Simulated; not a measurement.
**Ta4BSe8: relaxing cell and atoms**

Wanted: the geometry at rest of Ta4BSe8 (a known structure type filled with other elements, at an estimated volume), relaxing cell and atoms, and its electronic structure there.

Method: DFT, r2SCAN, no spin polarisation, plane waves, PAW.

## Step 1: The system as given

Symmetry: F-43m, No. 216, cubic system. Conventional cell: a = 10.215 Å, b = 10.215 Å, c = 10.215 Å, α = 90.00°, β = 90.00°, γ = 90.00°. Around B (site symmetry -43m) lie 4 Se at 2.40 Å. Ta (site symmetry 3m) is surrounded by 6 Se at 2.48 to 2.72 Å. Se (site symmetry 3m) has 3 Ta at 2.48 Å as nearest neighbours. Se (site symmetry 3m) is surrounded by 1 B at 2.40 Å and 3 Ta at 2.72 Å.

Its coordinates follow in the input file.

It starts from an earlier solution of the starting cell (checkpoint.read).

## Step 2: Relaxing

input.yaml

```yaml
crystal:
  lattice:
    - [0.0, 5.107324, 5.107324]
    - [5.107324, 0.0, 5.107324]
    - [5.107324, 5.107324, 0.0]
  atoms:
    - { symbol: B, position: [0.0, 0.0, 0.0] }
    - { symbol: Ta, position: [0.60247, 0.60247, 0.60247] }
    - { symbol: Ta, position: [0.19259, 0.60247, 0.60247] }
    - { symbol: Ta, position: [0.60247, 0.60247, 0.19259] }
    - { symbol: Ta, position: [0.60247, 0.19259, 0.60247] }
    - { symbol: Se, position: [0.3643, 0.3643, 0.3643] }
    - { symbol: Se, position: [0.9071, 0.3643, 0.3643] }
    - { symbol: Se, position: [0.3643, 0.3643, 0.9071] }
    - { symbol: Se, position: [0.3643, 0.9071, 0.3643] }
    - { symbol: Se, position: [0.8646, 0.8646, 0.8646] }
    - { symbol: Se, position: [0.4062, 0.8646, 0.8646] }
    - { symbol: Se, position: [0.8646, 0.8646, 0.4062] }
    - { symbol: Se, position: [0.8646, 0.4062, 0.8646] }
  symmetry: { tolerance: 0.0003 }
kpoints:
  mp_grid: { grid: [6, 6, 6], shift: [0, 0, 0] }
magnetization:
  spin_polarized: false
scf:
  occupations: { method: fermi_dirac }
  lower_state_search: "off"
hamiltonian:
  pseudopotentials: { kind: paw }
  xc: r2scan
basis:
  ecutwfc: 500
  fft_grid_basis: typed
relax:
  max_steps: 60
  cell: { p_target: 0.0 }
  f_tol: 0.03
output:
  forces: true
  stress: true
  eigenvalues: true
  bader: true
  populations: true
  elf: true
  write_potential: true
  volumetric_format: npy
  dos:
    e_range: [-12, 8]
    de: 0.05
    projected: { site_lists: { B: [B], Se: [Se], Ta: [Ta] } }
  write_density: true
checkpoint:
  read: saved_state
```

Launch:

```
> dft run input.yaml --threads 2 --pin off --max-ram 2560MiB --backend cpu --events-out ev --progress --plain --runs-dir out
```

What does the calculation give? Wanted: moves; energy gained; largest move; cell; volume; pressure at the end; character; Bader charges.

As calculated:

| quantity | value |
| --- | --- |
| moves | 5 |
| energy gained | 79.6 meV/atom |
| largest move | 0.22 Å (Se) |
| space group (0.01 Å), before / after | F-43m / F-43m |
| cell | a = 7.207 Å, b = 7.207 Å, c = 7.207 Å, α = 60.00°, β = 60.00°, γ = 60.00° |
| volume | 20.36 Å³/atom (-0.7 %) |
| pressure at the end | 0.00 GPa |
| formation energy (elements from separate runs) | -0.70 eV/atom |
| character | metal |
| density of states, mean within 0.25 eV of the Fermi level | 4.1 per eV per cell |
| Bader charges | B +0.67, Ta +1.49, Se -0.83 e |

What this shows: The volume shrank by 0.7 %, and the largest move of an atom is 0.22 Å apart from the change of the cell; the energy fell by 79.6 meV per atom. With 24 symmetry operations imposed, the end may be a saddle point towards distortions that break them. It is a metal; within 0.25 eV of the Fermi level the density of states averages 4.1 per eV per cell, mostly Ta d (79 %) and Se p (13 %). Set against separate runs on the elements (alpha-rhombohedral (B12), Ta bcc, Se trigonal (grey) selenium), it forms at -0.70 eV per atom, so it holds against falling apart into elements. By Bader's partition Ta gives up most (+1.49 e) and Se takes most (-0.83 e).

Keep in mind: an odd count of electrons without spin polarisation forces a partly filled band.

The run behind this (13 atoms in its input) took 5.6 min of wall time on 2 threads of Intel Xeon Platinum 8488C (Sapphire Rapids), with a peak memory of 1.5 GiB. The host was shared, so the time is rough. The program was a development build.
